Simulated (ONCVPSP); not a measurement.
# An ONCV potential for nitrogen, from input to tests

Aim: build the potential from the settings below, then test how well it stands in for the atom: other configurations, scattering, ghost states and the plane-wave cutoff that it needs.

Program: ONCVPSP 4.0.1.1 (patched build). Reference atom: PBEsol, scalar-relativistic, spherical and spin-unpolarised. All values are calculated.

## Step 1: Starting point

The settings as typed:

```json
{
 "element": "nitrogen (N, Z = 7)",
 "type": "optimised norm-conserving Vanderbilt (ONCV)",
 "frozen core": "[He]",
 "valence charge": "5",
 "reference configuration": "2s2 2p3",
 "partial waves": "2s: rc 1.10 bohr, ncon 4, nbas 7, qcut 7 1/bohr, 2 projectors, debl 1.6 Ha; 2p: rc 1.70 bohr, ncon 3, nbas 6, qcut 7.9 1/bohr, 1 projector; d scattering state at 0.25 Ha: rc 1.55 bohr, ncon 3, nbas 6, qcut 6.6 1/bohr, 2 projectors, debl 3.1 Ha",
 "local potential": "polynomial inside 0.95 bohr (lpopt 5, dvloc0 0 Ha)",
 "core correction": "not asked for"
}
```

## Step 2: Generation

Input file N.dat:

```
# ATOM AND REFERENCE CONFIGURATION
# atsym  z   nc   nv     iexc    psfile
  N 7.00    1    2  -116133      upf
#
#   n    l    f
    1    0    2.00
    2    0    2.00
    2    1    3.00
#
# PSEUDOPOTENTIAL AND OPTIMIZATION
# lmax
    2
#
#   l,   rc,      ep,       ncon, nbas, qcut
    0    1.10    0.00    4    7    7.00
    1    1.70    0.00    3    6    7.90
    2    1.55    0.25    3    6    6.60
#
# LOCAL POTENTIAL
# lloc, lpopt,  rc(5),   dvloc0
    4    5    0.95    0.00
#
# VANDERBILT-KLEINMAN-BYLANDER PROJECTORs
# l, nproj, debl
    0    2    1.60
    1    1    0.80
    2    2    3.10
#
# MODEL CORE CHARGE
# icmod, fcfact, rcfact
    0    0.00    0.00
#
# LOG DERIVATIVE ANALYSIS
# epsh1, epsh2, depsh
   -2.00    5.00    0.02
#
# OUTPUT GRID
# rlmax, drl
    6.00    0.01
#
# TEST CONFIGURATIONS
# ncnf
    4
# nvcnf
#   n    l    f
    2
    2    0    2.00
    2    1    2.00
#
    2
    2    0    2.00
    2    1    1.00
#
    2
    2    0    2.00
    2    1    0.00
#
    2
    2    0    1.00
    2    1    4.00
#
```

Launch:

```
$ oncvpsp.x < N.dat > N.out
```

Output in N.out (without the consistency checks and plot data):

```text
ONCVPSP  (Optimized Norm-Conservinng Vanderbilt PSeudopotential)
scalar-relativistic version 4.0.1.1, modified

#   n    l    f        energy (Ha)
    1    0    2.00    -1.4078261E+01
    2    0    2.00    -6.7823740E-01
    2    1    3.00    -2.5857614E-01

Reference configufation results
  iterations    23
  all-electron total energy (Ha)   -5.42417131D+01

Begin loop to  construct optimized pseudo wave functions
and semi-local pseudopoentials for all angular momenta

   Wellstate for l =  0  n =  3
     eigenvalue =   0.9218
     asymptotic potential =   1.4218
     half-point radius =  2.7292

Calculating optimized projector #   1

 for l=   0

    Fraction of norm inside rc  0.410096
    Optimizing pswf for qcut=   6.98 a_B^-1,  ecut=  24.39 Ha
    Residual kinetic energy error=  8.59D-04 Ha

    Energy error per electron        Cutoff
         Ha          eV             Ha
         0.01000     0.27211       15.49
         0.00100     0.02721       23.81
         0.00010     0.00272       82.72
         0.00001     0.00027      103.31

Calculating optimized projector #   2

 for l=   0

    Fraction of norm inside rc  0.131550
    Optimizing pswf for qcut=   6.98 a_B^-1,  ecut=  24.39 Ha
    Residual kinetic energy error=  6.59D-04 Ha

    Energy error per electron        Cutoff
         Ha          eV             Ha
         0.01000     0.27211       14.42
         0.00100     0.02721       22.99
         0.00010     0.00272       45.10
         0.00001     0.00027       90.57

Calculating optimized projector #   1

 for l=   1

    Fraction of norm inside rc  0.685918
    Optimizing pswf for qcut=   7.90 a_B^-1,  ecut=  31.19 Ha
    Residual kinetic energy error=  9.78D-07 Ha

    Energy error per electron        Cutoff
         Ha          eV             Ha
         0.01000     0.27211       15.71
         0.00100     0.02721       20.66
         0.00010     0.00272       24.75
         0.00001     0.00027       27.76

   Wellstate for l =  2  n =  3
     eigenvalue =   0.2500
     asymptotic potential =   0.7500
     half-point radius =  8.3770

   Wellstate for l =  2  n =  5
     eigenvalue =   3.3500
     asymptotic potential =   3.8500
     half-point radius =  3.5537

Calculating optimized projector #   1

 for l=   2

    Fraction of norm inside rc  0.005783
    Optimizing pswf for qcut=   6.61 a_B^-1,  ecut=  21.86 Ha
    Residual kinetic energy error=  2.33D-07 Ha

    Energy error per electron        Cutoff
         Ha          eV             Ha
         0.01000     0.27211        1.01
         0.00100     0.02721        3.50
         0.00010     0.00272        8.75
         0.00001     0.00027       14.34

Calculating optimized projector #   2

 for l=   2

    Fraction of norm inside rc  0.152819
    Optimizing pswf for qcut=   6.61 a_B^-1,  ecut=  21.86 Ha
    Residual kinetic energy error=  2.73D-04 Ha

    Energy error per electron        Cutoff
         Ha          eV             Ha
         0.01000     0.27211       13.00
         0.00100     0.02721       18.97
         0.00010     0.00272       24.74
         0.00001     0.00027       63.60

Construct Vanderbilt / Kleinmman-Bylander projectors

B matrix Hermiticity error, ll=   0
   1   2    8.6475E-05

  Orthonormal projector coefficients  9.4553E+00  2.0343E+00

B matrix Hermiticity error, ll=   2
   1   2   -1.2565E-05

  Orthonormal projector coefficients -1.3822E+00 -1.1114E+00

Pseudoatom total energy   -9.558716

Diagnostic tests using Vanderbilt-Kleinman-Bylander pseudopotentials
  1 or more projectors used as specified by nproj input data

   l    rcore       rmatch      e in        delta e   norm test  slope test

   0   1.1035545   1.1370608  -0.6782374  -0.0000093   1.0000376   1.0000751
   0   1.1035545   1.1370608   0.9217626   0.0000033   1.0001391   1.0001391

   1   1.7078368   1.7596904  -0.2585761  -0.0000056   0.9999976   0.9999929

   2   1.5519534   1.5990740   0.2500000  -0.0000240   1.0000279   1.0000279
   2   1.5519534   1.5990740   3.3500000   0.0000120   1.0001743   1.0001743

 Testing for bound ghosts
   n   l    E NL Schr. Eq   E Basis Diag.   E Cutoff

   1   0       -0.678247       -0.657851    153.43

   2   1       -0.258582       -0.255479     33.78

 Testing for highly-localized positive-energy ghosts
       l    <radius>/rc     E Basis Diag.   E Cutoff

Test configuration 0

   n   l     f        eae           eps        diff
   1   0  2.0000  -14.07826094
   2   0  2.0000   -0.67823740   -0.67824668   -9.28D-06
   2   1  3.0000   -0.25857614   -0.25858177   -5.63D-06

    Total energies and differences
      AE_ref= -5.42417131D+01  AE_tst= -5.42417131D+01  dif=  0.00D+00
      PS_ref= -9.55871606D+00  PS_tst= -9.55871606D+00  dif=  0.00D+00
      PSP excitation error=  0.00D+00

Test configuration 1

   n   l     f        eae           eps        diff
   1   0  2.0000  -14.70031204
   2   0  2.0000   -1.18720198   -1.18736142   -1.59D-04
   2   1  2.0000   -0.75697434   -0.75438598    2.59D-03

    Total energies and differences
      AE_ref= -5.42417131D+01  AE_tst= -5.37448299D+01  dif=  4.97D-01
      PS_ref= -9.55871606D+00  PS_tst= -9.06264911D+00  dif=  4.96D-01
      PSP excitation error=  8.16D-04

Test configuration 2

   n   l     f        eae           eps        diff
   1   0  2.0000  -15.51414266
   2   0  2.0000   -1.79931263   -1.79490661    4.41D-03
   2   1  1.0000   -1.37310305   -1.35824926    1.49D-02

    Total energies and differences
      AE_ref= -5.42417131D+01  AE_tst= -5.26887532D+01  dif=  1.55D+00
      PS_ref= -9.55871606D+00  PS_tst= -8.01408391D+00  dif=  1.54D+00
      PSP excitation error=  8.33D-03

Test configuration 3

   n   l     f        eae           eps        diff
   1   0  2.0000  -16.50284249
   2   0  2.0000   -2.49361961   -2.47303284    2.06D-02

    Total energies and differences
      AE_ref= -5.42417131D+01  AE_tst= -5.09657752D+01  dif=  3.28D+00
      PS_ref= -9.55871606D+00  PS_tst= -6.31980069D+00  dif=  3.24D+00
      PSP excitation error=  3.70D-02

Test configuration 4

   n   l     f        eae           eps        diff
   1   0  2.0000  -14.10773985
   2   0  1.0000   -0.69489454   -0.69543480   -5.40D-04
   2   1  4.0000   -0.27418065   -0.27522903   -1.05D-03

    Total energies and differences
      AE_ref= -5.42417131D+01  AE_tst= -5.38215162D+01  dif=  4.20D-01
      PS_ref= -9.55871606D+00  PS_tst= -9.13878126D+00  dif=  4.20D-01
      PSP excitation error=  2.62D-04
```

Wall time 3 s (1 thread of Neoverse-N1, shared host).

Partial waves on a coarse radial grid (AE all-electron, PS pseudo):

| r (bohr) | 2p AE | 2p PS | 2s AE | 2s PS |
| --- | --- | --- | --- | --- |
| 0.085 | 0.0551 | 0.0212 | -0.3657 | 0.0677 |
| 0.170 | 0.1685 | 0.0818 | -0.3450 | 0.1416 |
| 0.255 | 0.2951 | 0.1746 | -0.1677 | 0.2250 |
| 0.340 | 0.4141 | 0.2886 | 0.0552 | 0.3174 |
| 0.425 | 0.5170 | 0.4113 | 0.2717 | 0.4160 |
| 0.510 | 0.6014 | 0.5303 | 0.4595 | 0.5179 |
| 0.595 | 0.6676 | 0.6352 | 0.6111 | 0.6192 |
| 0.680 | 0.7166 | 0.7190 | 0.7260 | 0.7141 |
| 0.765 | 0.7499 | 0.7781 | 0.8068 | 0.7940 |
| 0.850 | 0.7700 | 0.8128 | 0.8584 | 0.8517 |
| 0.935 | 0.7789 | 0.8258 | 0.8855 | 0.8837 |
| 1.020 | 0.7787 | 0.8217 | 0.8930 | 0.8928 |
| 1.105 | 0.7712 | 0.8057 | 0.8851 | 0.8851 |
| 1.190 | 0.7581 | 0.7824 | 0.8657 | 0.8656 |
| 1.275 | 0.7407 | 0.7556 | 0.8376 | 0.8376 |
| 1.360 | 0.7200 | 0.7278 | 0.8036 | 0.8036 |
| 1.445 | 0.6970 | 0.7002 | 0.7655 | 0.7654 |
| 1.530 | 0.6723 | 0.6733 | 0.7249 | 0.7248 |
| 1.615 | 0.6466 | 0.6468 | 0.6831 | 0.6830 |
| 1.700 | 0.6203 | 0.6204 | 0.6410 | 0.6410 |
| 1.785 | 0.5938 | 0.5938 | 0.5994 | 0.5994 |
| 1.870 | 0.5674 | 0.5674 | 0.5587 | 0.5587 |
| 1.955 | 0.5413 | 0.5413 | 0.5194 | 0.5194 |
| 2.040 | 0.5156 | 0.5156 | 0.4818 | 0.4818 |
| 2.125 | 0.4905 | 0.4905 | 0.4460 | 0.4459 |
| 2.210 | 0.4662 | 0.4662 | 0.4120 | 0.4120 |

## Step 3: The configuration tests of the same run

The tests as a table, with energies relative to 2s2 2p3.

| valence configuration | charge | ΔE all-electron (eV) | error AE − PS (meV) |
| --- | --- | --- | --- |
| 2s2 2p2 | +1 | 13.521 | +22 |
| 2s2 2p1 | +2 | 42.258 | +227 |
| 2s2 2p0 | +3 | 89.142 | +1007 |
| 2s1 2p4 | 0 | 11.434 | +7.1 |

## Step 4: Scattering by logarithmic derivatives

Taken from the files of the generation run. The phase is arctan(r·R′/R) of the radial function R, unwrapped, with energies in Ha. A pole is an energy at which the radial function vanishes at the test radius. The pseudo phase is shifted by a multiple of π to meet the all-electron one at the reference energy. Levels narrower than the energy grid can be missing from the poles. The last column is the largest difference on the grid between −0.5 and +0.5 Ha.

```tsv
channel	radius (bohr)	reference (Ha)	poles AE	poles PS	window around the reference with phases within 0.05 rad (Ha)	largest difference near zero (rad)
s	1.12	-0.68	3.17	3.17	the whole range	0.000
p	1.73	-0.26	0.38	0.39	below 1.3	0.005
d	1.57	0.25	4.41	4.41	the whole range	0.000
```

Phases (rad) along the scan:

| E (Ha) | p AE | p PS | d AE | d PS |
| --- | --- | --- | --- | --- |
| -1.98 | 1.106 | 1.108 | 1.205 | 1.205 |
| -1.62 | 1.006 | 1.009 | 1.172 | 1.172 |
| -1.26 | 0.821 | 0.825 | 1.130 | 1.130 |
| -0.90 | 0.393 | 0.400 | 1.075 | 1.075 |
| -0.54 | -0.512 | -0.509 | 1.001 | 1.001 |
| -0.18 | -1.183 | -1.183 | 0.895 | 0.895 |
| 0.18 | -1.472 | -1.470 | 0.734 | 0.734 |
| 0.54 | -1.639 | -1.631 | 0.481 | 0.481 |
| 0.90 | -1.777 | -1.758 | 0.095 | 0.095 |
| 1.26 | -1.935 | -1.894 | -0.375 | -0.375 |
| 1.62 | -2.184 | -2.082 | -0.768 | -0.768 |
| 1.98 | -2.683 | -2.410 | -1.028 | -1.028 |
| 2.34 | -3.487 | -3.022 | -1.194 | -1.194 |
| 2.70 | -4.032 | -3.707 | -1.306 | -1.306 |
| 3.06 | -4.286 | -4.099 | -1.386 | -1.386 |
| 3.42 | -4.422 | -4.299 | -1.448 | -1.448 |
| 3.78 | -4.506 | -4.415 | -1.498 | -1.498 |
| 4.14 | -4.565 | -4.490 | -1.541 | -1.541 |
| 4.50 | -4.609 | -4.544 | -1.581 | -1.581 |
| 4.86 | -4.646 | -4.585 | -1.619 | -1.619 |

## Step 5: Convergence and ghost test

From the same output: the cutoffs (Ha) at which the residual kinetic energy of the hardest occupied pseudo-wave falls to 1 and 0.1 mHa per electron are 24 Ha and 83 Ha.

The program's own ghost test: no bound ghost flagged; no localised positive-energy state flagged.

Cutoff (Ha) at which the first wave of each channel reaches a given error (Ha per electron):

| error | s | p | d |
| --- | --- | --- | --- |
| 1.0e-02 | 15.5 | 15.7 | 1.0 |
| 3.2e-03 | 19.7 | 18.3 | 1.9 |
| 1.0e-03 | 23.8 | 20.7 | 3.5 |
| 3.2e-04 | 43.7 | 22.7 | 5.9 |
| 1.0e-04 | 82.7 | 24.7 | 8.7 |
| 3.2e-05 | 94.6 | 26.2 | 11.6 |
| 1.0e-05 | 103.3 | 27.8 | 14.3 |

## Step 6: Outcome

| quantity | value |
| --- | --- |
| cutoffs for 1 and 0.1 mHa per electron, occupied waves | 24 Ha and 83 Ha |
| bound ghosts | none found |
| GHOST(+) flags | none at low energy |
| largest test error (AE − PS) | +1007 meV, for 2s2 2p0 |
| largest phase difference near zero energy, channels read | 0.005 rad |

**Reading.** The worst unpolarised test, 2s2 2p0, is off by 1007 meV on 89.1 eV; by total energies transferability rates as poor. That test lies far up in energy; among those under 40 eV, nearer to bonding, the largest error is 22 meV. It counts as of middling hardness, with 24 Ha needed at the looser tolerance. The tighter tolerance needs 83 Ha, and converged work needs a cutoff nearer that. At the looser tolerance the 2s wave is the slowest; 2p needs 21 Ha. It is free of bound ghosts as far as tested. Near zero energy the phases of the channels with partial waves agree within 0.005 rad. These are tests on the free atom; a crystal test is still owed.
